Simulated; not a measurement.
**BeC3: one candidate structure**

Aim: relax BeC3 from this start, Cu3Au (L1_2) type (Pm-3m, No. 221), and see where it ends.

Method: DFT r2SCAN, scalar-relativistic, plane waves, PAW.

1 further run of the same task is left out (set aside as unsound or not needed).

### 1 The system as given

The structure is cubic, space group Pm-3m (No. 221). The conventional cell has a = 3.094 Å, b = 3.094 Å, c = 3.094 Å, α = 90.00°, β = 90.00°, γ = 90.00°. Be (site symmetry m-3m) is surrounded by 12 C at 2.19 Å. C (site symmetry 4/mmm) is surrounded by 4 Be at 2.19 Å and 8 C at 2.19 Å.

Coordinates:

```
Be C
1.0
     3.09355    0.00000    0.00000
     0.00000    3.09355    0.00000
     0.00000    0.00000    3.09355
Be C
1 3
Direct
  0.00000 0.00000 0.00000
  0.00000 0.50000 0.50000
  0.50000 0.00000 0.50000
  0.50000 0.50000 0.00000
```

### 2 Probe: one point at the start

input.yaml

```yaml
crystal:
  lattice:
    - [3.0935540893, 0.0, 0.0]
    - [0.0, 3.0935540893, 0.0]
    - [0.0, 0.0, 3.0935540893]
  atoms:
    - { symbol: Be, position: [0.0, 0.0, 0.0] }
    - { symbol: C, position: [0.0, 0.5, 0.5] }
    - { symbol: C, position: [0.5, 0.0, 0.5] }
    - { symbol: C, position: [0.5, 0.5, 0.0] }
basis:
  ecutwfc: 500
kpoints:
  mp_grid: { grid: [6, 6, 6] }
hamiltonian:
  xc: r2scan
scf:
  occupations: { method: gaussian, width: 0.1 }
  lower_state_search: "off"
output:
  forces: true
  stress: true
  eigenvalues: true
```

On the command line:

```
> dft run input.yaml --threads 1 --pin off --max-ram 2560MiB --backend cpu --events-out ev --progress --plain --runs-dir out
```

The log of the run, cut to the lines that bear on the results:

```text
Warning: RAYON_NUM_THREADS=1 ignored (pool sized by the plan → 1); use --threads N
[...]
Pseudopotentials: kind: paw
Pseudopotential: Be, paw, valence charge 2, recommended cutoff 500 eV (meta_gga), Be.paw
Pseudopotential: C, paw, valence charge 4, recommended cutoff 500 eV (meta_gga), C.paw
Functional definition: r2SCAN
[...]
Crystal: 4 atoms, lattice volume = 29.606 Å³
Basis set: ecut = 500 eV, 739 PW (Γ), exchange–correlation on 96×96×96 points (64 copies of the dense FFT grid, shifted against one another)
Bands: 11, of which v1, the nominal top of the filled ones, is band 7 counted from 1 (6 counted from 0)
Symmetry: 48 space group operations
Space group: Pm-3m (ITA 221), of the structure as read, at distance tolerance 3.1e-5 Å
[...]
SCF converged after 6 iterations
Free energy (F): -835.894779 eV
[...]
E sigma→0 (E₀):  -835.890785 eV
Entropy (-TS):   -0.007988 eV (-1.997 meV/atom)
Fermi energy:    10.103347 eV
[...]
--- Forces (eV/Å), atoms counted from 1 ---
  atom   1  Be    -0.00000000    -0.00000000     0.00000000
  atom   2  C      0.00000000    -0.00000000     0.00000000
  atom   3  C      0.00000000    -0.00000000    -0.00000000
  atom   4  C      0.00000000     0.00000000     0.00000000
[...]
--- Stress (GPa, compression-positive) ---
      -15.547352      -0.000000       0.000000
       -0.000000     -15.547352       0.000000
        0.000000       0.000000     -15.547352
  P = ⅓ Tr σ = -15.5474 GPa (-155.474 kbar)
--- Band table (eV; the first three rows and the last of 20) ---
  k-point 0: bands = ["-8.6596", "3.7299", "3.7299", "3.7299", "3.9943", "3.9943", "12.4743", "12.4743", "12.4743", "14.0576", "15.3345"]
[...]
```

Wall time 2 s (1 thread of Arm Neoverse V2, shared host); peak memory 0.31 GiB.

From the probe: pressure -15.5 GPa, largest force 0.00 eV/Å, gap on this mesh none (metal). With stress or forces this large, a rough relaxation on a coarse mesh goes ahead of the careful one.

### 3 Coarse relaxation

Edit input.yaml of step 2 so:

```diff
@@ -23 +23,6 @@
   eigenvalues: true
+relax:
+  adjacent_minimum: "off"
+  f_tol: 0.04
+  max_steps: 70
+  cell: { stress_tol: 0.4 }
```

On the command line:

```
> dft run input.yaml --threads 1 --pin off --max-ram 2560MiB --backend cpu --events-out ev --progress --plain --runs-dir out
```

The log of the run:

```text
Warning: RAYON_NUM_THREADS=1 ignored (pool sized by the plan → 1); use --threads N
Engine: dft, aarch64-unknown-linux-gnu
[... 4 set-up lines as earlier in the session ...]
  parameter k0 = 0.174
  parameter k1 = 0.065
  parameter a1 = 4.9479
  exchange = r2scan_x(k0 = k0, k1 = k1, a1 = a1)
  correlation = r2scan_c
Crystal: 4 atoms, lattice volume = 29.606 Å³
Basis set: ecut = 500 eV, 739 PW (Γ), exchange–correlation on 96×96×96 points (64 copies of the dense FFT grid, shifted against one another)
Bands: 11, of which v1, the nominal top of the filled ones, is band 7 counted from 1 (6 counted from 0)
[... 2 set-up lines as earlier in the session ...]
k-points: 20 of 216
Non-local potential: Be, projectors of the file, l = 0: 2, l = 1: 2, l = 2: 1
Non-local potential: C, projectors of the file, l = 0: 2, l = 1: 2, l = 2: 1
PAW form: soft (Blöchl's): semilocal exchange-correlation on the pseudo side does not see the compensation charge
PAW frozen core: Be, regenerated for the run's functional (the file was generated under x = pbe(κ = 0.804, μ = 0.2195149727645171), c = pbe(β = 0.06672455060314922))
PAW frozen core: C, regenerated for the run's functional (the file was generated under x = pbe(κ = 0.804, μ = 0.2195149727645171), c = pbe(β = 0.06672455060314922))
PAW one-centre angular grid: Be, 302 points (default); XC on 255 of its mesh's 2635 points in the sphere
PAW one-centre angular grid: C, 302 points (default); XC on 239 of its mesh's 2573 points in the sphere
Initial density: superposition of atomic densities (neutral atoms: chi_scale 0, normalization atom), corrected by the library's trained network
Initial wavefunctions: pseudopotential atomic-orbital guess
Functional: x = r2scan, c = r2scan; τ floored in thin density (d = 2e-4 eV/Å³)
SCF iter   1: F=-835.883267 eV  HF=-835.769489 eV  |F-HF|=1.14e-1  |Δ(HF+E_count)|=         —  Δρ=9.32e-3  dr2=2.12e-2  dr2_τ=3.94e-2  ethr=1.77e-3  ⟨swp⟩=5.0  Hψ=1298  notcnv=0
preconditioner: auto → none  [insulator: Δε(μ)=0.108 eV  Ē_g=10.535 eV  σ=0.100 eV  W_gap=0.55  n_scr=6 (ndim 8)  ℏωp=25.5 eV  f_vac=0.000  D(μ)=1.73/eV (n_scr^D=18)  ε∞_Penn≈6.9]
SCF iter   2: F=-835.894032 eV  HF=-835.891636 eV  |F-HF|=2.40e-3  |Δ(HF+E_count)|=   1.22e-1  Δρ=4.87e-3  dr2=4.99e-3  dr2_τ=1.28e-4  ethr=1.51e-4  ⟨swp⟩=2.0  Hψ=596  notcnv=0  defer=2
SCF iter   3: F=-835.894739 eV  HF=-835.894754 eV  |F-HF|=1.54e-5  |Δ(HF+E_count)|=   3.12e-3  Δρ=8.83e-4  dr2=1.53e-4  dr2_τ=1.70e-5  ethr=3.57e-5  ⟨swp⟩=2.0  Hψ=367  notcnv=0  defer=2
SCF iter   4: F=-835.894776 eV  HF=-835.894771 eV  |F-HF|=5.32e-6  |Δ(HF+E_count)|=   1.69e-5  Δρ=1.95e-4  dr2=1.06e-5  dr2_τ=1.28e-6  ethr=1.09e-6  ⟨swp⟩=2.0  Hψ=353  notcnv=0  defer=2
SCF iter   5: F=-835.894779 eV  HF=-835.894778 eV  |F-HF|=4.56e-7  |Δ(HF+E_count)|=   7.58e-6  Δρ=3.89e-5  dr2=2.29e-7  dr2_τ=7.67e-9  ethr=7.60e-8  ⟨swp⟩=2.0  Hψ=362  notcnv=0  defer=2
SCF iter   6: F=-835.894779 eV  HF=-835.894779 eV  |F-HF|=3.36e-9  |Δ(HF+E_count)|=   5.42e-7  Δρ=5.57e-6  dr2=9.41e-9  dr2_τ=3.51e-10  ethr=7.14e-10  ⟨swp⟩=5.3  Hψ=1069  notcnv=0
SCF 1 converged in 6 iterations: F = -835.894779 eV  dr2 = 9.41e-9
relax step   1: F+E_penalty+E_count = -835.89477897 eV  Δ(F+E_penalty+E_count) = +0.000e0 eV  max|allowed force component| = 5.719e-30 eV/Å  Δτ_max = 0.0000 Å  P = -15.547 GPa  Ω = 29.606 Å³  (6 SCF iters, dr2 threshold 1.00e-7 eV, accepted)
Crystal: 4 atoms, lattice volume = 27.942 Å³
Initial density: handed on by an earlier stage of this run
Initial wavefunctions: those handed on with the density
iter 1 solved again at ethr=2.10e-5 eV; its pass at ethr=3.10e-3 eV (dr2=2.94e-3 eV) is discarded
SCF iter   1: F=-836.015326 eV  HF=-835.995986 eV  |F-HF|=1.93e-2  |Δ(HF+E_count)|=         —  Δρ=3.23e-3  dr2=2.95e-3  dr2_τ=1.22e-2  ethr=2.10e-5  ⟨swp⟩=1.1  Hψ=1641  notcnv=0
preconditioner: auto → none  [metal: Δε(μ)=0.081 eV  Ē_g=10.971 eV  σ=0.100 eV  W_gap=0.43  n_scr=6 (ndim 8)  ℏωp=26.3 eV  f_vac=0.000  D(μ)=1.11/eV (n_scr^D=6)]
SCF iter   2: F=-836.017242 eV  HF=-836.017081 eV  |F-HF|=1.61e-4  |Δ(HF+E_count)|=   2.11e-2  Δρ=1.90e-3  dr2=7.48e-4  dr2_τ=1.66e-5  ethr=2.10e-5  ⟨swp⟩=2.0  Hψ=427  notcnv=0
SCF iter   3: F=-836.017323 eV  HF=-836.017303 eV  |F-HF|=1.92e-5  |Δ(HF+E_count)|=   2.22e-4  Δρ=4.04e-4  dr2=3.64e-5  dr2_τ=6.21e-6  ethr=5.35e-6  ⟨swp⟩=2.6  Hψ=365  notcnv=0
SCF iter   4: F=-836.017331 eV  HF=-836.017331 eV  |F-HF|=6.34e-7  |Δ(HF+E_count)|=   2.73e-5  Δρ=1.03e-4  dr2=1.95e-6  dr2_τ=4.42e-8  ethr=2.60e-7  ⟨swp⟩=2.0  Hψ=337  notcnv=0
SCF iter   5: F=-836.017332 eV  HF=-836.017332 eV  |F-HF|=7.70e-8  |Δ(HF+E_count)|=   9.47e-7  Δρ=2.24e-5  dr2=1.08e-7  dr2_τ=3.67e-9  ethr=2.86e-9  ⟨swp⟩=5.3  Hψ=1140  notcnv=0
SCF 2 converged in 5 iterations: F = -836.017332 eV  dr2 = 1.08e-7
relax step   2: F+E_penalty+E_count = -836.01733173 eV  Δ(F+E_penalty+E_count) = -1.226e-1 eV  max|allowed force component| = 6.286e-31 eV/Å  Δτ_max = 0.0000 Å  P = -7.551 GPa  Ω = 27.942 Å³  energy of the carried Pulay correction = +3.053e-4 eV  (5 SCF iters, dr2 threshold 4.00e-7 eV, accepted)
Crystal: 4 atoms, lattice volume = 26.535 Å³
Basis set: ecut = 500 eV, 691 PW (Γ), exchange–correlation on 96×96×96 points (64 copies of the dense FFT grid, shifted against one another)
iter 1 solved again at ethr=1.44e-5 eV; its pass at ethr=3.10e-3 eV (dr2=2.02e-3 eV) is discarded
SCF iter   1: F=-836.043243 eV  HF=-836.027025 eV  |F-HF|=1.62e-2  |Δ(HF+E_count)|=         —  Δρ=2.80e-3  dr2=2.03e-3  dr2_τ=1.08e-2  ethr=1.44e-5  ⟨swp⟩=1.1  Hψ=1640  notcnv=0
preconditioner: auto → none  [metal: Δε(μ)=0.063 eV  Ē_g=11.400 eV  σ=0.100 eV  W_gap=0.34  n_scr=6 (ndim 8)  ℏωp=27.0 eV  f_vac=0.000  D(μ)=0.80/eV (n_scr^D=6)]
SCF iter   2: F=-836.044619 eV  HF=-836.044473 eV  |F-HF|=1.46e-4  |Δ(HF+E_count)|=   1.74e-2  Δρ=1.74e-3  dr2=6.15e-4  dr2_τ=1.28e-5  ethr=1.44e-5  ⟨swp⟩=2.0  Hψ=362  notcnv=0
SCF iter   3: F=-836.044680 eV  HF=-836.044698 eV  |F-HF|=1.78e-5  |Δ(HF+E_count)|=   2.25e-4  Δρ=3.79e-4  dr2=4.57e-5  dr2_τ=7.66e-6  ethr=4.39e-6  ⟨swp⟩=2.2  Hψ=351  notcnv=0
SCF iter   4: F=-836.044693 eV  HF=-836.044693 eV  |F-HF|=6.15e-7  |Δ(HF+E_count)|=   4.92e-6  Δρ=1.25e-4  dr2=3.25e-6  dr2_τ=6.95e-8  ethr=3.26e-7  ⟨swp⟩=2.1  Hψ=339  notcnv=0
SCF iter   5: F=-836.044693 eV  HF=-836.044693 eV  |F-HF|=1.05e-7  |Δ(HF+E_count)|=   2.10e-7  Δρ=2.58e-5  dr2=1.27e-7  dr2_τ=4.75e-9  ethr=2.86e-9  ⟨swp⟩=5.3  Hψ=1128  notcnv=0
SCF 3 converged in 5 iterations: F = -836.044693 eV  dr2 = 1.27e-7
relax step   3: F+E_penalty+E_count = -836.04469302 eV  Δ(F+E_penalty+E_count) = -2.736e-2 eV  max|allowed force component| = 4.158e-30 eV/Å  Δτ_max = 0.0000 Å  P = +1.796 GPa  Ω = 26.535 Å³  energy of the carried Pulay correction = +5.777e-4 eV  (5 SCF iters, dr2 threshold 4.00e-7 eV, accepted)
Crystal: 4 atoms, lattice volume = 26.795 Å³
iter 1 solved again at ethr=6.10e-7 eV; its pass at ethr=3.10e-3 eV (dr2=8.54e-5 eV) is discarded
SCF iter   1: F=-836.045949 eV  HF=-836.045233 eV  |F-HF|=7.16e-4  |Δ(HF+E_count)|=         —  Δρ=5.45e-4  dr2=8.31e-5  dr2_τ=4.07e-4  ethr=6.10e-7  ⟨swp⟩=2.5  Hψ=1624  notcnv=0
preconditioner: auto → none  [insulator: Δε(μ)=0.120 eV  Ē_g=11.297 eV  σ=0.100 eV  W_gap=0.60  n_scr=6 (ndim 8)  ℏωp=26.8 eV  f_vac=0.000  D(μ)=0.71/eV (n_scr^D=6)  ε∞_Penn≈6.6]
SCF iter   2: F=-836.046001 eV  HF=-836.045999 eV  |F-HF|=2.12e-6  |Δ(HF+E_count)|=   7.65e-4  Δρ=3.55e-4  dr2=2.62e-5  dr2_τ=6.22e-7  ethr=5.94e-7  ⟨swp⟩=2.0  Hψ=362  notcnv=0
SCF iter   3: F=-836.046003 eV  HF=-836.046003 eV  |F-HF|=3.90e-7  |Δ(HF+E_count)|=   4.35e-6  Δρ=6.84e-5  dr2=1.17e-6  dr2_τ=2.24e-7  ethr=1.87e-7  ⟨swp⟩=2.5  Hψ=360  notcnv=0
SCF iter   4: F=-836.046004 eV  HF=-836.046004 eV  |F-HF|=1.49e-8  |Δ(HF+E_count)|=   6.81e-7  Δρ=2.26e-5  dr2=1.02e-7  dr2_τ=2.60e-9  ethr=2.86e-9  ⟨swp⟩=5.2  Hψ=1119  notcnv=0
SCF 4 converged in 4 iterations: F = -836.046004 eV  dr2 = 1.02e-7
relax step   4: F+E_penalty+E_count = -836.04600371 eV  Δ(F+E_penalty+E_count) = -1.311e-3 eV  max|allowed force component| = 1.323e-30 eV/Å  Δτ_max = 0.0000 Å  P = -0.100 GPa  Ω = 26.795 Å³  energy of the carried Pulay correction = +5.265e-4 eV  (4 SCF iters, dr2 threshold 4.00e-7 eV, accepted)
Initial wavefunctions: pseudopotential atomic-orbital guess (no wavefunctions were taken with the density)
iter 1 solved again at ethr=2.49e-8 eV; its pass at ethr=3.10e-3 eV (dr2=3.48e-6 eV) is discarded
SCF iter   1: F=-836.045294 eV  HF=-836.045290 eV  |F-HF|=4.72e-6  |Δ(HF+E_count)|=         —  Δρ=1.43e-4  dr2=6.36e-7  dr2_τ=1.45e-6  ethr=2.49e-8  ⟨swp⟩=3.0  Hψ=1987  notcnv=0
preconditioner: auto → none  [insulator: Δε(μ)=0.117 eV  Ē_g=11.301 eV  σ=0.100 eV  W_gap=0.59  n_scr=6 (ndim 8)  ℏωp=26.8 eV  f_vac=0.000  D(μ)=0.72/eV (n_scr^D=6)  ε∞_Penn≈6.6]
SCF iter   2: F=-836.045295 eV  HF=-836.045293 eV  |F-HF|=1.30e-6  |Δ(HF+E_count)|=   3.64e-6  Δρ=7.28e-5  dr2=1.34e-7  dr2_τ=1.04e-7  ethr=4.54e-9  ⟨swp⟩=2.0  Hψ=359  notcnv=0
SCF iter   3: F=-836.045295 eV  HF=-836.045295 eV  |F-HF|=3.22e-8  |Δ(HF+E_count)|=   1.35e-6  Δρ=1.06e-5  dr2=3.27e-9  dr2_τ=1.98e-9  ethr=9.56e-10  ⟨swp⟩=2.0  Hψ=362  notcnv=0
SCF iter   4: F=-836.045295 eV  HF=-836.045295 eV  |F-HF|=2.13e-10  |Δ(HF+E_count)|=   3.41e-8  Δρ=9.68e-7  dr2=9.18e-11  dr2_τ=1.36e-11  ethr=1.83e-11  ⟨swp⟩=4.0  Hψ=747  notcnv=0
SCF 5 converged in 4 iterations: F = -836.045295 eV  dr2 = 9.18e-11
relax step   5: F+E_penalty+E_count = -836.04529469 eV  Δ(F+E_penalty+E_count) = +7.090e-4 eV  max|allowed force component| = 5.382e-31 eV/Å  Δτ_max = 0.0000 Å  P = -0.071 GPa  Ω = 26.795 Å³  stress off target by 7.08e-2 GPa  SCF on the basis re-selected at this cell (its energy is not comparable with the rows above)  (4 SCF iters)
basis re-selected at this cell: Δ(F+E_penalty+E_count) = +7.090e-4 eV, ΔP = +0.029 GPa vs the last step (what re-selecting the basis moved, of the pressure what is left beyond the Pulay correction that the steps carried, after the strain that the cell walked since its last selection, with what the two solves' SCF thresholds leave and, on support functions, any second-order correction that the steps lacked; it is no measure of the basis error at this ecutwfc). This SCF's stress stands 7.08e-2 GPa from its target on what of the cell is left free (relax.cell.stress_tol is 4.00e-1 GPa) and its largest allowed force component is 5.38e-31 eV/Å (relax.f_tol is 4.00e-2 eV/Å): within both
SCF converged after 4 iterations
Free energy (F): -836.045295 eV
Harris-Foulkes:  -836.045295 eV  (|F-HF|=2.13e-10)
Internal energy: -836.041681 eV  (E = F + TS)
E sigma→0 (E₀):  -836.043488 eV
Entropy (-TS):   -0.003614 eV (-0.903 meV/atom)
Fermi energy:    11.596062 eV
--- Per-component energies (eV) ---
  E_band       = 51.590066
  E_kinetic    = 265.068934
  E_local      = -147.765566  (includes V_loc(G=0)·N_el)
  E_nonlocal   = 86.275432
  E_hartree    = 32.313488
  E_xc         = -156.663269
  E_vxc        = -213.943921  (∫ρ·V_xc dr)
  E_paw        = -358.368264  (= ΣΔE_a)
  E_vpaw       = -14.669196  (= ΣTr[D̂ρ^β])
  E_aug_tail   = 0.000004  (compensation charges beyond the density's cutoff)
  E_vtau       = 11.997323  (kinetic-family band-sum trace: ∫τ·v_τ [+ j·A + Jᵃ·Aᵃ] dr)
  E_ewald      = -556.816092
  E_core_change = -0.086348  (= ΣΔE_core)
  E_smearing   = -0.003614  (= −TS)
  E_closure    = 0.000000  (closes the sum)
  Σ components = -836.045295   (vs F -836.045295, Δ=0.00e0)
--- Forces (eV/Å), atoms counted from 1 ---
  atom   1  Be    -0.00000000    -0.00000000     0.00000000
  atom   2  C      0.00000000     0.00000000     0.00000000
  atom   3  C     -0.00000000     0.00000000    -0.00000000
  atom   4  C     -0.00000000    -0.00000000     0.00000000
  max |Σ_I F_I| component: 1.31e-31 eV/Å
--- Stress (GPa, compression-positive) ---
       -0.070817       0.000000       0.000000
        0.000000      -0.070817      -0.000000
        0.000000      -0.000000      -0.070817
  P = ⅓ Tr σ = -0.0708 GPa (-0.708 kbar)
--- Band table (eV; the first three rows and the last of 20) ---
  k-point 0: bands = ["-8.3934", "4.5145", "4.5145", "4.5145", "5.7150", "5.7150", "14.1590", "14.1590", "14.1590", "15.7755", "17.2529"]
  k-point 1: bands = ["-8.0083", "1.3953", "4.9284", "4.9284", "5.9803", "8.5670", "13.3067", "13.3799", "13.3799", "16.1037", "16.8055"]
  k-point 2: bands = ["-6.8906", "-1.8399", "6.1198", "6.1198", "6.6718", "11.0150", "11.0881", "11.0881", "11.6499", "14.7092", "16.9122"]
  k-point 19: bands = ["1.0866", "1.0866", "1.0866", "1.7381", "2.5778", "2.5778", "2.5778", "12.8374", "19.0745", "19.0745", "19.0745"]
--- Relaxed structure (4 steps of the walk, 4 accepted, 1 SCFs on fresh bases) ---
  F+E_penalty+E_count = -836.04529469 eV   max|allowed force component| = 5.382e-31 eV/Å   (the final SCF, on the basis selected at the relaxed cell)
  cell:  # Å, volume = 26.7946 Å³
    - [2.992373070005346, 2.2469182684517744e-34, 5.7777898331617076e-34]
    - [3.530871564709932e-34, 2.992373070005346, 0.0]
    - [7.0617431294198645e-34, 0.0, 2.992373070005346]
  atoms:
    - { symbol: Be, position: [1.6212558173333355e-35, 8.106279086629824e-37, 1.1348790721305043e-36] }
    - { symbol: C, position: [-1.750956282719e-35, 0.5, 0.5] }
    - { symbol: C, position: [0.5, -1.7833813990641786e-36, 0.5] }
    - { symbol: C, position: [0.5, 0.5, -2.1076325625313216e-36] }
```

Wall time 6.7 s (1 thread of Arm Neoverse V2, shared host); peak memory 0.33 GiB.

Step by step:

```csv
step,E - E(step 1) (eV/cell),largest force component (eV/Å),pressure (GPa),volume (Å³)
1,0.0000,0.0000,-15.55,29.61
2,-0.1226,0.0000,-7.55,27.94
3,-0.1499,0.0000,1.80,26.54
4,-0.1512,0.0000,-0.10,26.79
5,-0.1505,0.0000,-0.07,26.79
```

Step 1 is the start. Step 5 repeats the geometry before it on a plane-wave basis chosen anew for that cell, so its energy need not be comparable with the rows above.

|  | before | after | change |
| --- | --- | --- | --- |
| a (Å) | 3.094 | 2.992 | -3.3 % |
| b (Å) | 3.094 | 2.992 | -3.3 % |
| c (Å) | 3.094 | 2.992 | -3.3 % |
| volume (Å³/atom) | 7.40 | 6.70 | -9.5 % |
| shortest distance (Å) | 2.187 | 2.116 | -3.3 % |
| space group (0.01 Å) | Pm-3m | Pm-3m | same |

The run keeps the 48 symmetry operations of the start, so it could not have lowered the symmetry.

(Continued in part 2 of 3.)
